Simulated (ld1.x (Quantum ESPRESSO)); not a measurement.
# Tin: generating and testing a PAW potential, part 2 of 2

Do these settings give a usable potential? It is generated, then checked for transferability, scattering, ghosts and hardness.

ld1.x (Quantum ESPRESSO) 7.5; PBEsol, scalar-relativistic. The steps go on from the part before.

### Step 3. Testing the new file in other configurations

Sn.test.in

```
 &input
   title='Sn', zed=50., rel=1, dft='PBESOL', iswitch=2,
   config='[Kr] 4d10 5s2 5p1'
 /
 &test
   file_pseudo='Sn.UPF', nconf=8,
   configts(1)='4d10 5s2 5p1',
   configts(2)='4d10 5s2 5p2',
   configts(3)='4d10 5s2 5p0',
   configts(4)='4d10 5s1 5p0',
   configts(5)='4d9 5s2 5p3',
   configts(6)='4d10 5s1 5p2',
   configts(7)='4d10 5s2 5p2.3',
   configts(8)='4d10 5s0 5p0'
 /
```

The run is started by

```console
$ ld1.x < Sn.test.in > Sn.test.out
```

Sn.test.out, the pseudopotential blocks:

```text
     ---------------------- Testing the pseudopotential ----------------------

     Sn
     scalar relativistic calculation

     atomic number is 50.00   valence charge is 14.00
     dft =SLA  PW   PSX  PSC   lsd =0 sic =0 latt =0  beta=0.20 tr2=1.0E-14
     mesh =1243 r(mesh) = 100.78374 xmin = -7.00 dx = 0.01250

     n l     nl             e AE (Ry)        e PS (Ry)    De AE-PS (Ry)
     3 2     4D   1(10.00)       -2.48306       -2.48302       -0.00004
     1 0     5S   1( 2.00)       -1.31446       -1.31445       -0.00001
     2 1     5P   1( 1.00)       -0.75583       -0.75582       -0.00001

     eps = 6.9E-15  iter =  8

     Etot =  -12348.401615 Ry,   -6174.200807 Ha, -168008.562931 eV
     Etotps =  -435.739170 Ry,    -217.869585 Ha,   -5928.533425 eV

     Ekin =     255.996018 Ry,     127.998009 Ha,    3483.003258 eV
     Encl =    -481.210964 Ry,    -240.605482 Ha,   -6547.208705 eV
     Ehrt =     113.043264 Ry,      56.521632 Ha,    1538.031962 eV
     Ecxc =    -323.567488 Ry,    -161.783744 Ha,   -4402.359940 eV

     ---------------------- End of pseudopotential test ----------------------

     ---------------------- Testing the pseudopotential ----------------------

     Sn
     scalar relativistic calculation

     atomic number is 50.00   valence charge is 14.00
     dft =SLA  PW   PSX  PSC   lsd =0 sic =0 latt =0  beta=0.20 tr2=1.0E-14
     mesh =1243 r(mesh) = 100.78374 xmin = -7.00 dx = 0.01250

     n l     nl             e AE (Ry)        e PS (Ry)    De AE-PS (Ry)
     3 2     4D   1(10.00)       -1.89569       -1.89550       -0.00019
     1 0     5S   1( 2.00)       -0.77871       -0.77876        0.00004
     2 1     5P   1( 2.00)       -0.27257       -0.27260        0.00004

     eps = 5.7E-15  iter = 12

     Etot =  -12348.908598 Ry,   -6174.454299 Ha, -168015.460794 eV
     Etotps =  -436.246273 Ry,    -218.123137 Ha,   -5935.432921 eV
     dEtot_ae =      -0.506984 Ry
     dEtot_ps =      -0.507104 Ry,   Delta E=       0.000120 Ry

     Ekin =     256.512863 Ry,     128.256431 Ha,    3490.035290 eV
     Encl =    -489.620553 Ry,    -244.810277 Ha,   -6661.626995 eV
     Ehrt =     120.838312 Ry,      60.419156 Ha,    1644.088984 eV
     Ecxc =    -323.976894 Ry,    -161.988447 Ha,   -4407.930200 eV

     ---------------------- End of pseudopotential test ----------------------

     ---------------------- Testing the pseudopotential ----------------------

     Sn
     scalar relativistic calculation

     atomic number is 50.00   valence charge is 14.00
     dft =SLA  PW   PSX  PSC   lsd =0 sic =0 latt =0  beta=0.20 tr2=1.0E-14
     mesh =1243 r(mesh) = 100.78374 xmin = -7.00 dx = 0.01250

     n l     nl             e AE (Ry)        e PS (Ry)    De AE-PS (Ry)
     3 2     4D   1(10.00)       -3.17543       -3.17663        0.00120
     1 0     5S   1( 2.00)       -1.92269       -1.92271        0.00001
     2 1     5P   1( 0.00)       -1.30750       -1.30746       -0.00003

     eps = 5.8E-15  iter = 13

     Etot =  -12347.374720 Ry,   -6173.687360 Ha, -167994.591314 eV
     Etotps =  -434.712085 Ry,    -217.356042 Ha,   -5914.559224 eV
     dEtot_ae =       1.026895 Ry
     dEtot_ps =       1.027085 Ry,   Delta E=      -0.000190 Ry

     Ekin =     254.775593 Ry,     127.387796 Ha,    3466.398531 eV
     Encl =    -470.869501 Ry,    -235.434751 Ha,   -6406.505934 eV
     Ehrt =     104.468025 Ry,      52.234013 Ha,    1421.359892 eV
     Ecxc =    -323.086202 Ry,    -161.543101 Ha,   -4395.811712 eV

     ---------------------- End of pseudopotential test ----------------------

     ---------------------- Testing the pseudopotential ----------------------

     Sn
     scalar relativistic calculation

     atomic number is 50.00   valence charge is 14.00
     dft =SLA  PW   PSX  PSC   lsd =0 sic =0 latt =0  beta=0.20 tr2=1.0E-14
     mesh =1243 r(mesh) = 100.78374 xmin = -7.00 dx = 0.01250

     n l     nl             e AE (Ry)        e PS (Ry)    De AE-PS (Ry)
     3 2     4D   1(10.00)       -4.04674       -4.05218        0.00544  !
     1 0     5S   1( 1.00)       -2.64305       -2.64358        0.00053
     2 1     5P   1( 0.00)       -1.96311       -1.96348        0.00037

     eps = 2.5E-15  iter = 15

     Etot =  -12345.095215 Ry,   -6172.547608 Ha, -167963.577076 eV
     Etotps =  -432.431941 Ry,    -216.215970 Ha,   -5883.536280 eV
     dEtot_ae =       3.306399 Ry
     dEtot_ps =       3.307229 Ry,   Delta E=      -0.000830 Ry

     Ekin =     251.938503 Ry,     125.969251 Ha,    3427.797954 eV
     Encl =    -456.384187 Ry,    -228.192093 Ha,   -6209.423192 eV
     Ehrt =      94.435689 Ry,      47.217845 Ha,    1284.863007 eV
     Ecxc =    -322.421946 Ry,    -161.210973 Ha,   -4386.774050 eV

     ---------------------- End of pseudopotential test ----------------------

     ---------------------- Testing the pseudopotential ----------------------

     Sn
     scalar relativistic calculation

     atomic number is 50.00   valence charge is 14.00
     dft =SLA  PW   PSX  PSC   lsd =0 sic =0 latt =0  beta=0.20 tr2=1.0E-14
     mesh =1243 r(mesh) = 100.78374 xmin = -7.00 dx = 0.01250

     n l     nl             e AE (Ry)        e PS (Ry)    De AE-PS (Ry)
     3 2     4D   1( 9.00)       -2.31787       -2.32958        0.01170  !
     1 0     5S   1( 2.00)       -0.92076       -0.92120        0.00044
     2 1     5P   1( 3.00)       -0.35327       -0.35361        0.00033

     eps = 7.5E-15  iter = 17

     Etot =  -12347.115254 Ry,   -6173.557627 Ha, -167991.061098 eV
     Etotps =  -434.446721 Ry,    -217.223361 Ha,   -5910.948766 eV
     dEtot_ae =       1.286361 Ry
     dEtot_ps =       1.292449 Ry,   Delta E=      -0.006088 Ry

     Ekin =     251.228945 Ry,     125.614473 Ha,    3418.143931 eV
     Encl =    -478.726332 Ry,    -239.363166 Ha,   -6513.403560 eV
     Ehrt =     116.139202 Ry,      58.069601 Ha,    1580.154339 eV
     Ecxc =    -323.088536 Ry,    -161.544268 Ha,   -4395.843475 eV

     ---------------------- End of pseudopotential test ----------------------

     ---------------------- Testing the pseudopotential ----------------------

     Sn
     scalar relativistic calculation

     atomic number is 50.00   valence charge is 14.00
     dft =SLA  PW   PSX  PSC   lsd =0 sic =0 latt =0  beta=0.20 tr2=1.0E-14
     mesh =1243 r(mesh) = 100.78374 xmin = -7.00 dx = 0.01250

     n l     nl             e AE (Ry)        e PS (Ry)    De AE-PS (Ry)
     3 2     4D   1(10.00)       -2.59142       -2.59169        0.00027
     1 0     5S   1( 1.00)       -1.37992       -1.37997        0.00005
     2 1     5P   1( 2.00)       -0.80856       -0.80856       -0.00000

     eps = 9.2E-15  iter =  9

     Etot =  -12347.836621 Ry,   -6173.918311 Ha, -168000.875800 eV
     Etotps =  -435.174090 Ry,    -217.587045 Ha,   -5920.845118 eV
     dEtot_ae =       0.564994 Ry
     dEtot_ps =       0.565080 Ry,   Delta E=      -0.000087 Ry

     Ekin =     255.412225 Ry,     127.706112 Ha,    3475.060352 eV
     Encl =    -478.888835 Ry,    -239.444418 Ha,   -6515.614530 eV
     Ehrt =     111.740381 Ry,      55.870190 Ha,    1520.305328 eV
     Ecxc =    -323.437860 Ry,    -161.718930 Ha,   -4400.596267 eV

     ---------------------- End of pseudopotential test ----------------------

     ---------------------- Testing the pseudopotential ----------------------

     Sn
     scalar relativistic calculation

     atomic number is 50.00   valence charge is 14.00
     dft =SLA  PW   PSX  PSC   lsd =0 sic =0 latt =0  beta=0.20 tr2=1.0E-14
     mesh =1243 r(mesh) = 100.78374 xmin = -7.00 dx = 0.01250

     n l     nl             e AE (Ry)        e PS (Ry)    De AE-PS (Ry)
     3 2     4D   1(10.00)       -1.74727       -1.74710       -0.00017
     1 0     5S   1( 2.00)       -0.63908       -0.63913        0.00005
     2 1     5P   1( 2.30)       -0.14707       -0.14710        0.00004

     eps = 9.1E-15  iter = 14

     Etot =  -12348.971244 Ry,   -6174.485622 Ha, -168016.313129 eV
     Etotps =  -436.308944 Ry,    -218.154472 Ha,   -5936.285605 eV
     dEtot_ae =      -0.569629 Ry
     dEtot_ps =      -0.569775 Ry,   Delta E=       0.000146 Ry

     Ekin =     256.562510 Ry,     128.281255 Ha,    3490.710773 eV
     Encl =    -491.697515 Ry,    -245.848758 Ha,   -6689.885504 eV
     Ehrt =     122.903354 Ry,      61.451677 Ha,    1672.185318 eV
     Ecxc =    -324.077293 Ry,    -162.038646 Ha,   -4409.296192 eV

     ---------------------- End of pseudopotential test ----------------------

     ---------------------- Testing the pseudopotential ----------------------

     Sn
     scalar relativistic calculation

     atomic number is 50.00   valence charge is 14.00
     dft =SLA  PW   PSX  PSC   lsd =0 sic =0 latt =0  beta=0.20 tr2=1.0E-14
     mesh =1243 r(mesh) = 100.78374 xmin = -7.00 dx = 0.01250

     n l     nl             e AE (Ry)        e PS (Ry)    De AE-PS (Ry)
     3 2     4D   1(10.00)       -4.97279       -4.98686        0.01407  !
     1 0     5S   1( 0.00)       -3.39630       -3.40713        0.01083  !
     2 1     5P   1( 0.00)       -2.65296       -2.65739        0.00442

     eps = 8.9E-15  iter = 17

     Etot =  -12342.078515 Ry,   -6171.039257 Ha, -167922.532771 eV
     Etotps =  -429.413224 Ry,    -214.706612 Ha,   -5842.464543 eV
     dEtot_ae =       6.323100 Ry
     dEtot_ps =       6.325946 Ry,   Delta E=      -0.002846 Ry

     Ekin =     247.849557 Ry,     123.924778 Ha,    3372.165011 eV
     Encl =    -440.059395 Ry,    -220.029698 Ha,   -5987.313090 eV
     Ehrt =      84.532324 Ry,      42.266162 Ha,    1150.120858 eV
     Ecxc =    -321.735709 Ry,    -160.867854 Ha,   -4377.437322 eV

     ---------------------- End of pseudopotential test ----------------------
```

Excitation and ionisation energies from 4d10 5s2 5p1, with the error of the potential. The frozen-core shift comes from a second all-electron run, not shown, with the core orbitals held at their reference shape; it is that run's ΔE less the relaxed one.

| valence configuration | charge | ΔE all-electron (eV) | error AE − PS (meV) | frozen-core shift (meV) |
| --- | --- | --- | --- | --- |
| 4d10 5s2 5p2 | 0 | -6.898 | +1.6 | -1.2 |
| 4d10 5s2 5p0 | +2 | 13.972 | -2.6 | +3.1 |
| 4d10 5s1 5p0 | +3 | 44.986 | -11 | +13 |
| 4d9 5s2 5p3 | 0 | 17.502 | -83 | +112 |
| 4d10 5s1 5p2 | +1 | 7.687 | -1.2 | +0.8 |
| 4d10 5s2 5p2.3 | -0.3 | -7.750 | +2.0 | -1.4 |
| 4d10 5s0 5p0 | +4 | 86.030 | -39 | +39 |

### Step 4. Logarithmic derivatives

Taken from the files of the generation run. The phase is arctan(r·u′/u) with u = r·R, unwrapped, with energies in Ry. A pole is an energy at which the radial function vanishes at the test radius. The pseudo phase is shifted by a multiple of π to meet the all-electron one at the reference energy. Levels narrower than the energy grid can be missing from the poles. The last column is the largest difference on the grid between −1 and +1 Ry.

| channel | radius (bohr) | reference (Ry) | poles AE | poles PS | window around the reference with phases within 0.05 rad (Ry) | largest difference near zero (rad) |
| --- | --- | --- | --- | --- | --- | --- |
| s | 2.70 | -1.31 | -0.18 | -0.18, 3.41 | below 2.4 | 0.001 |
| p | 2.70 | -0.76 | 1.02 | 1.01 | the whole range | 0.001 |
| d | 2.70 | -2.48 | -2.43, 3.20 | -2.43, 3.22 | the whole range | 0.003 |

Phases (rad) along the scan:

```csv
E (Ry),d AE,d PS,p AE,p PS
-4.00,1.365,1.365,1.346,1.345
-3.52,1.343,1.343,1.322,1.321
-3.04,1.303,1.303,1.290,1.289
-2.56,0.636,0.636,1.242,1.241
-2.08,-1.779,-1.779,1.161,1.160
-1.60,-1.846,-1.846,0.997,0.996
-1.12,-1.911,-1.911,0.522,0.522
-0.64,-2.009,-2.009,-0.665,-0.665
-0.16,-2.199,-2.199,-1.248,-1.248
0.32,-2.685,-2.683,-1.442,-1.443
0.80,-3.693,-3.690,-1.539,-1.540
1.28,-4.270,-4.268,-1.603,-1.604
1.76,-4.488,-4.486,-1.654,-1.655
2.24,-4.596,-4.595,-1.705,-1.706
2.72,-4.664,-4.662,-1.765,-1.766
3.20,-4.713,-4.711,-1.848,-1.849
3.68,-4.754,-4.752,-1.996,-1.996
4.16,-4.794,-4.790,-2.351,-2.353
4.64,-4.837,-4.831,-3.329,-3.354
```

### Step 5. Plane-wave convergence, by spherical Bessel functions

A separate test, outside the generator: the pseudo-atom's Hamiltonian at the reference potential is diagonalised in spherical Bessel functions j_l(qr) that vanish at 20 bohr, with q² up to the cutoff.

All-electron valence levels (Ry): 5s -1.3145, 5p -0.7558, 4d -2.4831. The lowest levels of each channel (Ry) by cutoff; the last column sums, over occupied levels, occupation times the distance from the level at 400 Ry. A positive value at high cutoff is not a bound level.

```csv
cutoff (Ry),s #1,p #1,d #1,f #1,Σ f·Δε (mRy)
8,-1.3126,-0.7554,-0.5087,-0.0598,19749.1
15,-1.3142,-0.7558,-0.9260,-0.0599,15572.2
30,-1.3144,-0.7558,-2.0156,-0.0599,4675.0
45,-1.3145,-0.7559,-2.4282,-0.0599,549.0
60,-1.3145,-0.7559,-2.4806,-0.0599,25.2
90,-1.3145,-0.7559,-2.4825,-0.0599,6.6
140,-1.3145,-0.7559,-2.4830,-0.0599,1.0
160,-1.3145,-0.7559,-2.4831,-0.0599,0.4
200,-1.3145,-0.7559,-2.4831,-0.0599,0.3
400,-1.3145,-0.7559,-2.4831,-0.0599,0.0
```

The sum stays within 10 mRy from 90 Ry and within 1 mRy from 160 Ry. The sum leaves out empty levels, which can need more. Ghost test: no level below the all-electron spectrum of its channel (s, p, d, f tested).

### Step 6. Results

What follows sums up all 2 parts.

| quantity | value |
| --- | --- |
| cutoffs for 10 and 1 mRy, occupied levels | 90 Ry and 160 Ry |
| bound ghosts | none found |
| largest test error (AE − PS) | -83 meV, for 4d9 5s2 5p3 |
| largest phase difference near zero energy, channels read | 0.003 rad |
| lowest eigenvalue of the overlap (Bessel basis) | 0.401 (s) |

**Reading.** The worst unpolarised test, 4d9 5s2 5p3, is off by 83 meV on 17.5 eV; by total energies transferability rates as fair. It counts as hard, with 90 Ry needed at the looser tolerance. The slowest occupied level is 4d: taken alone it needs 90 Ry to come within 1 mRy, against 10 Ry for 5s. It is free of bound ghosts as far as tested. Near zero energy the phases of the channels with partial waves agree within 0.003 rad. All of this concerns the isolated atom, not yet a solid.

The run behind this took 3.4 s (wall time) on one thread (processor not recorded).
